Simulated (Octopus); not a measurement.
# SnHCl3O (SMILES [OH][Sn]([Cl])([Cl])[Cl]), step by step, part 2 of 4

Octopus 16.4.

### 3 The distorted shape: energy and forces at PBE (scalar, in the pseudopotentials, sg15 potentials, box margin 4.99998 angstrom, extra states 0, grid spacing 0.195002 angstrom, mix field default) (run 2)

Run with:

```console
$ OMP_NUM_THREADS=1 octopus > gs.log
```

The program printed:

```text
Version                : 16.4
************************** Calculation Mode **************************
Input: [CalculationMode = gs]
Input: [SpinComponents = unpolarized]
******************************* Space ********************************
Octopus will run in 3 dimension(s).
Octopus will treat the system as periodic in 0 dimension(s).
Input: [AllElectronType = no]
Input: [PseudopotentialSet = sg15]
Reading Coordinates from Coordinates block
****************************** Species *******************************
  Species 'O'
    type             : pseudopotential
    file format      : UPF2
    valence charge   : 6.0
    atomic number    :   8
    form on file     : kleinman-bylander
    lmax             : 1
    llocal           : -1
    projectors per l : 2
    total projectors : 4
    application form : kleinman-bylander
    orbitals         :  0
    bound orbitals   :  0
  Species 'Sn'
    type             : pseudopotential
    file format      : UPF2
    valence charge   : 14.0
    atomic number    :  50
    form on file     : kleinman-bylander
    lmax             : 2
    llocal           : -1
    projectors per l : 2
    total projectors : 6
    application form : kleinman-bylander
    orbitals         :  0
    bound orbitals   :  0
  Species 'Cl'
    type             : pseudopotential
    file format      : UPF2
    valence charge   : 7.0
    atomic number    :  17
    form on file     : kleinman-bylander
    lmax             : 1
    llocal           : -1
    projectors per l : 2
    total projectors : 4
    application form : kleinman-bylander
    orbitals         :  0
    bound orbitals   :  0
  Species 'H'
    type             : pseudopotential
    file format      : UPF2
    valence charge   : 1.0
    atomic number    :   1
    form on file     : kleinman-bylander
    lmax             : 0
    llocal           : -1
    projectors per l : 2
    total projectors : 2
    application form : kleinman-bylander
    orbitals         :  0
    bound orbitals   :  0
***************************** Symmetries *****************************
Symmetry elements :
Symmetry group    : C1
Input: [CurvMethod = curv_affine]
Input: [DerivativesStencil = stencil_star]
Input: [SmearingFunction = semiconducting]
Input: [SymmetrizeDensity = no]
******************************* States *******************************
Total electronic charge  =       42.000
Number of states         =       21
States block-size        =        4
************************** Parallelization ***************************
Info: Octopus will run in *serial*
******************************** Grid ********************************
Simulation Box:
  Type = minimum
  Radius  [A] =   5.000
Main mesh:
  Spacing [A] = ( 0.195, 0.195, 0.195)    volume/point [A^3] =      0.00742
  # inner mesh =     159846
  # total mesh =     216081
  Grid Cutoff [eV] =   988.884100    Grid Cutoff [Ry] =    72.681647
Input: [StatesPack = yes]
Input: [StatesOrthogonalization = cholesky_serial]
Info: the XCFunctional has been selected to match the pseudopotentials
      used in the calculation.
**************************** Theory Level ****************************
Input: [TheoryLevel = kohn_sham]
Exchange-correlation:
  Exchange
    Perdew, Burke & Ernzerhof (GGA)
  Correlation
    Perdew, Burke & Ernzerhof (GGA)
****************************** Hartree *******************************
Input: [DressedOrbitals = no]
The chosen Poisson solver is 'interpolating scaling functions'
Input: [FilterPotentials = filter_TS]
Info: Pseudopotential for O
  Radii for localized parts:
    local part     =  1.1 A
    non-local part =  1.1 A
    orbitals       =  0.0 A
Info: Pseudopotential for Sn
  Radii for localized parts:
    local part     =  1.5 A
    non-local part =  1.6 A
    orbitals       =  0.0 A
Info: Pseudopotential for Cl
  Radii for localized parts:
    local part     =  1.3 A
    non-local part =  1.8 A
    orbitals       =  0.0 A
Info: Pseudopotential for H
  Radii for localized parts:
    local part     =  1.1 A
    non-local part =  0.8 A
    orbitals       =  0.0 A
Input: [RelativisticCorrection = non_relativistic]
Input: [DFTULevel = dft_u_none]
Input: [MagneticConstrain = 0]
****************** Approximate memory requirements *******************
Mesh
  global  :       1.6 MiB
  local   :       6.6 MiB
  total   :       8.2 MiB
States
  real    :      34.6 MiB (par_kpoints + par_states + par_domains)
  complex :      69.2 MiB (par_kpoints + par_states + par_domains)
Info: Generating external potential
      done.
Input: [InteractionTiming = timing_exact]
Info: Octopus initialization completed.
Info: Starting calculation mode.
Info: Allocating ground state wave-functions
      Block       1 contains       4 states:       1 -       4
      Block       2 contains       4 states:       5 -       8
      Block       3 contains       4 states:       9 -      12
      Block       4 contains       4 states:      13 -      16
      Block       5 contains       4 states:      17 -      20
      Block       6 contains       1 states:      21 -      21
Info: Ground-state allocation done.
**************************** Eigensolver *****************************
Input: [Eigensolver = cg]
Input: [Preconditioner = pre_filter]
Input: [PreconditionerFilterFactor = 0.5000]
Input: [SubspaceDiagonalization = standard]
Input: [MixField = potential] (what to mix during SCF cycles)
Input: [MixingScheme = broyden]
Info: Mixing uses    4 steps and restarts after   20 steps.
Input: [LCAOStart = lcao_states]
Input: [LCAOScaleFactor = 1.000]
Input: [LCAOMaximumOrbitalRadius = 10.58 A]
** Warning:
**   The are no atomic orbitals available, cannot do LCAO.
Info: Unnormalized total charge =     41.917039
Info: Renormalized total charge =     42.000000
Info: Setting up Hamiltonian.
Orthogonalizing wavefunctions.
Info: Ground-state restart information will be written to 'restart/gs'.
Info: SCF using real wavefunctions.
Info: Starting SCF iteration.
*********************** SCF CYCLE ITER #    1 ************************
 etot  =  3.76694843E+03 abs_ev   =  3.18E+04 rel_ev   =  1.36E+01
 ediff =        1.38E+02 abs_dens =  7.07E+01 rel_dens =  1.68E+00
Converged eigenvectors: 0
#  State  Eigenvalue [eV]  Occupation    Error
      1        3.205060    2.000000   ( 1.6E+00)
      2       47.583540    2.000000   ( 3.0E+00)
      3       52.650479    2.000000   ( 3.2E+00)
      4       54.568891    2.000000   ( 3.1E+00)
      5       55.430363    2.000000   ( 3.1E+00)
      6       56.090348    2.000000   ( 3.1E+00)
      7       57.034872    2.000000   ( 3.1E+00)
      8       57.182998    2.000000   ( 3.2E+00)
  [output of 4 eigenvalues skipped: maximum error = 3.1E+00]
     13       59.592186    2.000000   ( 3.1E+00)
     14       59.892322    2.000000   ( 3.1E+00)
     15       60.554640    2.000000   ( 3.1E+00)
     16       61.170788    2.000000   ( 3.1E+00)
     17       61.839724    2.000000   ( 3.1E+00)
     18       62.110713    2.000000   ( 3.1E+00)
     19       62.517124    2.000000   ( 3.1E+00)
     20       63.920155    2.000000   ( 3.1E+00)
     21       64.515403    2.000000   ( 3.1E+00)
                                                                     ^
*********************** SCF CYCLE ITER #    2 ************************
 etot  = -6.90595520E+03 abs_ev   =  5.16E+03 rel_ev   =  1.84E+00
 ediff =        3.92E+02 abs_dens =  7.47E+01 rel_dens =  1.78E+00
Converged eigenvectors: 0
#  State  Eigenvalue [eV]  Occupation    Error
      1      -99.051643    2.000000   ( 4.6E-01)
      2      -98.821114    2.000000   ( 4.8E-01)
      3      -98.772982    2.000000   ( 4.7E-01)
      4      -98.613428    2.000000   ( 4.6E-01)
      5      -98.147882    2.000000   ( 5.4E-01)
      6      -82.504574    2.000000   ( 4.7E-01)
      7      -72.049896    2.000000   ( 5.8E-01)
      8      -64.916186    2.000000   ( 6.3E-01)
  [output of 4 eigenvalues skipped: maximum error = 6.7E-01]
     13      -59.101827    2.000000   ( 6.6E-01)
     14      -54.258407    2.000000   ( 6.1E-01)
     15      -53.711401    2.000000   ( 6.5E-01)
     16      -50.040328    2.000000   ( 6.6E-01)
     17      -46.385531    2.000000   ( 5.9E-01)
     18      -45.794256    2.000000   ( 6.1E-01)
     19      -44.976888    2.000000   ( 6.0E-01)
     20      -44.284962    2.000000   ( 6.6E-01)
     21      -41.235770    2.000000   ( 7.0E-01)
                                                                     ^
[eigenvalue tables of the cycles between left out]
*********************** SCF CYCLE ITER #    3 ************************
 etot  = -5.39887346E+03 abs_ev   =  7.15E+02 rel_ev   =  3.42E-01
 ediff =        5.54E+01 abs_dens =  1.25E+01 rel_dens =  2.97E-01
*********************** SCF CYCLE ITER #    4 ************************
 etot  = -4.83430704E+03 abs_ev   =  3.46E+02 rel_ev   =  1.98E-01
 ediff =        2.07E+01 abs_dens =  3.81E+00 rel_dens =  9.07E-02
*********************** SCF CYCLE ITER #    5 ************************
 etot  = -4.63288837E+03 abs_ev   =  1.54E+02 rel_ev   =  9.67E-02
 ediff =        7.40E+00 abs_dens =  1.16E+00 rel_dens =  2.76E-02
*********************** SCF CYCLE ITER #    6 ************************
 etot  = -4.23925022E+03 abs_ev   =  2.99E+02 rel_ev   =  2.32E-01
 ediff =        1.45E+01 abs_dens =  1.86E+00 rel_dens =  4.43E-02
*********************** SCF CYCLE ITER #    7 ************************
 etot  = -3.25208387E+03 abs_ev   =  6.73E+02 rel_ev   =  1.09E+00
 ediff =        3.63E+01 abs_dens =  5.43E+00 rel_dens =  1.29E-01
*********************** SCF CYCLE ITER #    8 ************************
 etot  = -3.30119869E+03 abs_ev   =  6.51E+01 rel_ev   =  9.50E-02
 ediff =        1.80E+00 abs_dens =  1.75E+00 rel_dens =  4.17E-02
*********************** SCF CYCLE ITER #    9 ************************
 etot  = -3.28307959E+03 abs_ev   =  1.53E+01 rel_ev   =  2.29E-02
 ediff =        6.66E-01 abs_dens =  3.30E-01 rel_dens =  7.86E-03
*********************** SCF CYCLE ITER #   10 ************************
 etot  = -3.36924684E+03 abs_ev   =  3.84E+01 rel_ev   =  5.41E-02
 ediff =        3.17E+00 abs_dens =  8.65E-01 rel_dens =  2.06E-02
*********************** SCF CYCLE ITER #   11 ************************
 etot  = -3.32547779E+03 abs_ev   =  2.91E+01 rel_ev   =  4.28E-02
 ediff =        1.61E+00 abs_dens =  2.29E-01 rel_dens =  5.46E-03
*********************** SCF CYCLE ITER #   12 ************************
 etot  = -3.31899914E+03 abs_ev   =  2.85E+00 rel_ev   =  4.21E-03
 ediff =        2.38E-01 abs_dens =  1.21E-01 rel_dens =  2.88E-03
*********************** SCF CYCLE ITER #   13 ************************
 etot  = -3.33270867E+03 abs_ev   =  5.93E+00 rel_ev   =  8.69E-03
 ediff =        5.04E-01 abs_dens =  1.49E-01 rel_dens =  3.54E-03
*********************** SCF CYCLE ITER #   14 ************************
 etot  = -3.33042999E+03 abs_ev   =  7.66E-01 rel_ev   =  1.12E-03
 ediff =        8.37E-02 abs_dens =  3.51E-02 rel_dens =  8.35E-04
*********************** SCF CYCLE ITER #   15 ************************
 etot  = -3.32996634E+03 abs_ev   =  3.90E-02 rel_ev   =  5.72E-05
 ediff =        1.70E-02 abs_dens =  8.28E-03 rel_dens =  1.97E-04
*********************** SCF CYCLE ITER #   16 ************************
 etot  = -3.32992886E+03 abs_ev   =  6.78E-03 rel_ev   =  9.94E-06
 ediff =        1.38E-03 abs_dens =  2.30E-03 rel_dens =  5.48E-05
*********************** SCF CYCLE ITER #   17 ************************
 etot  = -3.32989470E+03 abs_ev   =  4.25E-03 rel_ev   =  6.24E-06
 ediff =        1.26E-03 abs_dens =  2.10E-03 rel_dens =  4.99E-05
*********************** SCF CYCLE ITER #   18 ************************
 etot  = -3.32987197E+03 abs_ev   =  1.76E-02 rel_ev   =  2.59E-05
 ediff =        8.35E-04 abs_dens =  8.26E-04 rel_dens =  1.97E-05
*********************** SCF CYCLE ITER #   19 ************************
 etot  = -3.32987236E+03 abs_ev   =  1.16E-02 rel_ev   =  1.70E-05
 ediff =        1.42E-05 abs_dens =  3.33E-04 rel_dens =  7.94E-06
*********************** SCF CYCLE ITER #   20 ************************
 etot  = -3.32986719E+03 abs_ev   =  5.13E-03 rel_ev   =  7.53E-06
 ediff =        1.90E-04 abs_dens =  7.75E-05 rel_dens =  1.85E-06
*********************** SCF CYCLE ITER #   21 ************************
 etot  = -3.32986428E+03 abs_ev   =  3.11E-04 rel_ev   =  4.56E-07
 ediff =        1.07E-04 abs_dens =  7.13E-05 rel_dens =  1.70E-06
*********************** SCF CYCLE ITER #   22 ************************
 etot  = -3.32986496E+03 abs_ev   =  3.02E-04 rel_ev   =  4.42E-07
 ediff =        2.51E-05 abs_dens =  1.15E-05 rel_dens =  2.75E-07
Converged eigenvectors: 0
#  State  Eigenvalue [eV]  Occupation    Error
      1      -28.341011    2.000000   ( 2.0E-06)
      2      -28.098036    2.000000   ( 4.8E-07)
      3      -28.082345    2.000000   ( 3.3E-07)
      4      -27.899814    2.000000   ( 5.5E-07)
      5      -27.872159    2.000000   ( 3.8E-07)
      6      -24.292288    2.000000   ( 1.5E-06)
      7      -21.191836    2.000000   ( 2.7E-07)
      8      -20.653771    2.000000   ( 7.9E-07)
  [output of 4 eigenvalues skipped: maximum error = 5.4E-07]
     13      -10.236601    2.000000   ( 3.1E-07)
     14       -9.349948    2.000000   ( 4.8E-07)
     15       -8.557259    2.000000   ( 3.9E-07)
     16       -8.544584    2.000000   ( 1.9E-07)
     17       -8.419627    2.000000   ( 6.3E-07)
     18       -8.394378    2.000000   ( 9.9E-07)
     19       -8.292644    2.000000   ( 9.6E-07)
     20       -8.171126    2.000000   ( 1.7E-07)
     21       -8.049049    2.000000   ( 1.7E-07)
                                                                     ^
*********************** SCF CYCLE ITER #   23 ************************
 etot  = -3.32986592E+03 abs_ev   =  2.63E-04 rel_ev   =  3.85E-07
 ediff =        3.54E-05 abs_dens =  1.44E-05 rel_dens =  3.43E-07
Converged eigenvectors: 0
#  State  Eigenvalue [eV]  Occupation    Error
      1      -28.341022    2.000000   ( 1.1E-06)
      2      -28.098044    2.000000   ( 4.3E-07)
      3      -28.082353    2.000000   ( 3.2E-07)
      4      -27.899822    2.000000   ( 5.2E-07)
      5      -27.872168    2.000000   ( 3.5E-07)
      6      -24.292309    2.000000   ( 1.1E-06)
      7      -21.191838    2.000000   ( 1.6E-07)
      8      -20.653772    2.000000   ( 7.3E-07)
  [output of 4 eigenvalues skipped: maximum error = 5.0E-07]
     13      -10.236602    2.000000   ( 2.8E-07)
     14       -9.349959    2.000000   ( 4.8E-07)
     15       -8.557259    2.000000   ( 3.5E-07)
     16       -8.544585    2.000000   ( 1.0E-07)
     17       -8.419630    2.000000   ( 4.1E-07)
     18       -8.394383    2.000000   ( 8.4E-07)
     19       -8.292646    2.000000   ( 7.6E-07)
     20       -8.171127    2.000000   ( 2.0E-07)
     21       -8.049064    2.000000   ( 2.9E-07)
                                                                     ^
Info: SCF converged in   23 iterations
** Warning:
**   Some of the states are not fully converged!
Info: Number of matrix-vector products:       7256
Octopus emitted 2 warnings.
```

It took 98 s on 1 thread of Intel Xeon Platinum 8375C at 2.90GHz (Ice Lake), shared host; peak memory 0.17 GiB.

(Continued in part 3 of 4.)
